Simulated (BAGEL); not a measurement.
# B3LYP/6-31G(d) (density fitting with qzvpp-jkfit, spherical functions) run of B2SiH6S (SMILES BBS[SiH3])

What is the energy change on altering one bond length of B2SiH6S at B3LYP/6-31G* (density fitting with qzvpp-jkfit, spherical functions)? 

Program for the calculation: BAGEL 1.2.2.

### 1 The molecule

B2SiH6S has 10 atoms, charge 0, and is taken as a singlet. SMILES: `BBS[SiH3]`. Geometry: relaxed at GFN2-xTB. This is one conformer, not always the lowest.

Bond lengths: B1–B2 1.634 Å, B2–S3 1.785 Å, S3–Si4 2.162 Å, B1–H5 1.173 Å, B1–H6 1.173 Å, B2–H7 1.179 Å, Si4–H8 1.459 Å, Si4–H9 1.454 Å, Si4–H10 1.457 Å. Some angles: B1–B2–S3 122.0°, B2–S3–Si4 105.8°, B1–B2–H7 122.6°, S3–B2–H7 115.4°, B2–B1–H5 122.4°, B2–B1–H6 122.7°, S3–Si4–H8 107.9°, S3–Si4–H9 103.2°, S3–Si4–H10 108.8°, H5–B1–H6 114.8°.

### 2 A single-point energy at B3LYP/6-31G(d) (density fitting with qzvpp-jkfit, spherical functions)

calc.json

```json
{ "bagel": [

{
  "title": "molecule",
  "basis": "6-31gs.json",
  "df_basis": "qzvpp-jkfit",
  "angstrom": true,
  "geometry": [
    { "atom": "B", "xyz": [       0.320400,       2.202830,       1.213110 ] },
    { "atom": "B", "xyz": [      -0.037380,       0.908440,       0.282120 ] },
    { "atom": "S", "xyz": [       0.691170,      -0.695650,       0.570120 ] },
    { "atom": "Si", "xyz": [      -0.158440,      -2.005300,      -0.926110 ] },
    { "atom": "H", "xyz": [       1.224640,       2.913910,       0.981760 ] },
    { "atom": "H", "xyz": [      -0.325400,       2.512860,       2.142240 ] },
    { "atom": "H", "xyz": [      -0.780240,       0.969730,      -0.631150 ] },
    { "atom": "H", "xyz": [      -1.442900,      -2.482940,      -0.426700 ] },
    { "atom": "H", "xyz": [       0.830130,      -3.065240,      -1.038370 ] },
    { "atom": "H", "xyz": [      -0.321970,      -1.258640,      -2.167010 ] }
  ]
},

{
  "title": "ks",
  "xc_func": "b3lyp"
},

{
  "title": "print",
  "file": "orbitals.molden",
  "orbitals": true
}

]}
```

The basis set 6-31G* is read from a file made from the Basis Set Exchange's data (not shown).

Run with:

```bash
$ BAGEL_NUM_THREADS=1 BAGEL calc.json > calc.out
```

Log:

```text
* using 1 threads per process

  ===============================================================
  ===============================================================

  *** Geometry ***

  { "atom" : "B", "xyz" : [      0.605468,      4.162745,      2.292446 ] },
  { "atom" : "B", "xyz" : [     -0.070638,      1.716703,      0.533130 ] },
  { "atom" : "S", "xyz" : [      1.306122,     -1.314588,      1.077371 ] },
  { "atom" : "Si", "xyz" : [     -0.299408,     -3.789468,     -1.750094 ] },
  { "atom" : "H", "xyz" : [      2.314234,      5.506492,      1.855258 ] },
  { "atom" : "H", "xyz" : [     -0.614917,      4.748617,      4.048247 ] },
  { "atom" : "H", "xyz" : [     -1.474440,      1.832524,     -1.192701 ] },
  { "atom" : "H", "xyz" : [     -2.726686,     -4.692077,     -0.806346 ] },
  { "atom" : "H", "xyz" : [      1.568718,     -5.792464,     -1.962235 ] },
  { "atom" : "H", "xyz" : [     -0.608435,     -2.378485,     -4.095055 ] },

  Number of auxiliary basis functions:      514

  Since a DF basis is specified, we compute 2- and 3-index integrals:
    o Being stored without compression. Storage requirement is 0.024 GB

  Number of basis functions:       76
  Number of electrons      :       46

    * METHOD: MOLECULE                             0.28

  *** Kohn-Sham DFT ***

    * Removing 17588 points whose weight is below 1.00e-10
    * Grid points: 131472

  === Nuclear Repulsion ===
   173.1704899094

       - DIIS with orbital gradients will be used.

  === KS iteration (b3lyp / 6-31gs.json) ===
      0       -687.26147894          0.09325977           0.40
      1       -602.54216060          0.18253007           0.38
      2       -662.52632162          0.10613826           0.38
      3       -720.59017285          0.10182434           0.38
      4       -728.65413117          0.09306019           0.39
      5       -728.35976079          0.10158029           0.39
      6       -730.31328381          0.10012968           0.38
      7       -733.43369062          0.08597621           0.37
      8       -698.15389968          0.14943505           0.38
      9       -739.03544222          0.05463036           0.38
     10       -739.13246945          0.04139383           0.37
     11       -740.90835396          0.01005049           0.37
     12       -740.98527810          0.00236116           0.37
     13       -740.98831538          0.00084716           0.37
     14       -740.98860275          0.00028747           0.38
     15       -740.98864242          0.00006371           0.38
     16       -740.98864460          0.00001238           0.38
     17       -740.98864466          0.00000490           0.38
     18       -740.98864468          0.00000110           0.38
     19       -740.98864468          0.00000025           0.38
     20       -740.98864468          0.00000007           0.39
     21       -740.98864468          0.00000002           0.38
     22       -740.98864468          0.00000001           0.38
    * SCF iteration converged.

    * Permanent dipole moment:
           (    0.301286,     0.269648,     0.458002) a.u.

    * METHOD: KS                                   9.46

    * METHOD: PRINT                                0.02

  ===============================================================
```

Wall time 9.9 s (1 thread of Arm Neoverse V1, shared host); peak memory 0.48 GiB.

### 3 The distorted shape at the same level

calc.json

```json
{ "bagel" : [

{
  "title" : "molecule",
  "basis" : "6-31gs.json",
  "df_basis" : "qzvpp-jkfit",
  "angstrom" : true,
  "geometry" : [
    { "atom" : "B", "xyz" : [      -0.470440,       3.050765,       1.302916 ] },
    { "atom" : "B", "xyz" : [      -0.828220,       1.756375,       0.371926 ] },
    { "atom" : "S", "xyz" : [      -0.099670,       0.152285,       0.659926 ] },
    { "atom" : "Si", "xyz" : [      -0.949280,      -1.157365,      -0.836304 ] },
    { "atom" : "H", "xyz" : [       0.433800,       3.761845,       1.071566 ] },
    { "atom" : "H", "xyz" : [      -1.116240,       3.360795,       2.232046 ] },
    { "atom" : "H", "xyz" : [      -1.571080,       1.817665,      -0.541344 ] },
    { "atom" : "H", "xyz" : [      -2.233740,      -1.635005,      -0.336894 ] },
    { "atom" : "H", "xyz" : [       0.830130,      -3.065240,      -1.038370 ] },
    { "atom" : "H", "xyz" : [      -1.112810,      -0.410705,      -2.077204 ] }
  ]
},

{
  "title" : "ks",
  "xc_func" : "b3lyp"
},

{
  "title" : "print",
  "file" : "orbitals.molden",
  "orbitals" : true
}

]}
```

The basis set 6-31G* is read from a file made from the Basis Set Exchange's data (not shown).

Run with:

```bash
$ BAGEL_NUM_THREADS=1 BAGEL calc.json > calc.out
```

Log:

```text
* using 1 threads per process

  ===============================================================
  ===============================================================

  *** Geometry ***

  { "atom" : "B", "xyz" : [     -0.889003,      5.765110,      2.462154 ] },
  { "atom" : "B", "xyz" : [     -1.565109,      3.319068,      0.702838 ] },
  { "atom" : "S", "xyz" : [     -0.188349,      0.287777,      1.247079 ] },
  { "atom" : "Si", "xyz" : [     -1.793879,     -2.187103,     -1.580386 ] },
  { "atom" : "H", "xyz" : [      0.819763,      7.108857,      2.024966 ] },
  { "atom" : "H", "xyz" : [     -2.109388,      6.350982,      4.217956 ] },
  { "atom" : "H", "xyz" : [     -2.968911,      3.434889,     -1.022992 ] },
  { "atom" : "H", "xyz" : [     -4.221157,     -3.089712,     -0.636637 ] },
  { "atom" : "H", "xyz" : [      1.568718,     -5.792464,     -1.962235 ] },
  { "atom" : "H", "xyz" : [     -2.102906,     -0.776120,     -3.925347 ] },

  Number of auxiliary basis functions:      514

  Since a DF basis is specified, we compute 2- and 3-index integrals:
    o Being stored without compression. Storage requirement is 0.024 GB

  Number of basis functions:       76
  Number of electrons      :       46

    * METHOD: MOLECULE                             0.31

  *** Kohn-Sham DFT ***

    * Removing 16903 points whose weight is below 1.00e-10
    * Grid points: 132157

  === Nuclear Repulsion ===
   169.8505366588

       - DIIS with orbital gradients will be used.

  === KS iteration (b3lyp / 6-31gs.json) ===
      0       -687.30491846          0.09185545           0.42
      1       -592.88371314          0.18463134           0.40
      2       -661.83166303          0.10310784           0.40
      3       -721.48788303          0.09901466           0.39
      4       -731.00992695          0.08962004           0.39
      5       -729.18368051          0.10206521           0.39
      6       -728.84447232          0.10321941           0.39
      7       -733.36628061          0.08492205           0.38
      8       -695.35791676          0.14504220           0.38
      9       -740.32366308          0.02277593           0.39
     10       -740.44524689          0.02279061           0.42
     11       -740.86858556          0.00290328           0.45
     12       -740.87354121          0.00094326           0.42
     13       -740.87410541          0.00043821           0.39
     14       -740.87427628          0.00015982           0.38
     15       -740.87429443          0.00003861           0.38
     16       -740.87429525          0.00001331           0.39
     17       -740.87429535          0.00000354           0.42
     18       -740.87429536          0.00000062           0.46
     19       -740.87429536          0.00000029           0.43
     20       -740.87429536          0.00000022           0.41
     21       -740.87429536          0.00000005           0.39
     22       -740.87429536          0.00000003           0.40
     23       -740.87429536          0.00000001           0.39
    * SCF iteration converged.

    * Permanent dipole moment:
           (    0.660456,    -0.377194,     0.279864) a.u.

    * METHOD: KS                                  10.41

    * METHOD: PRINT                                0.02

  ===============================================================
```

It took 11 s on 1 thread of Arm Neoverse V1, shared host; peak memory 0.49 GiB.

### 4 Results

At B3LYP/6-31G* (density fitting with qzvpp-jkfit, spherical functions):

| quantity | value |
| --- | --- |
| first shape: total energy | -740.98864 Eh |
| first shape: dipole moment | 1.55 D |
| first shape: HOMO energy | -7.57 eV |
| first shape: LUMO energy | -1.73 eV |
| first shape: HOMO–LUMO gap | 5.84 eV |
| distorted shape: total energy | -740.87430 Eh |
| distorted shape: dipole moment | 2.06 D |
| distorted shape: HOMO energy | -7.11 eV |
| distorted shape: LUMO energy | -2.90 eV |
| distorted shape: HOMO–LUMO gap | 4.22 eV |
| energy change with the Si4–H9 bond stretched from 1.454 to 2.617 Å | 3.112 eV |

With the Si4–H9 bond stretched from 1.454 to 2.617 Å the energy rises by 3.11 eV (72 kcal/mol). The first shape isn't relaxed at this level, so the change isn't measured from a minimum.
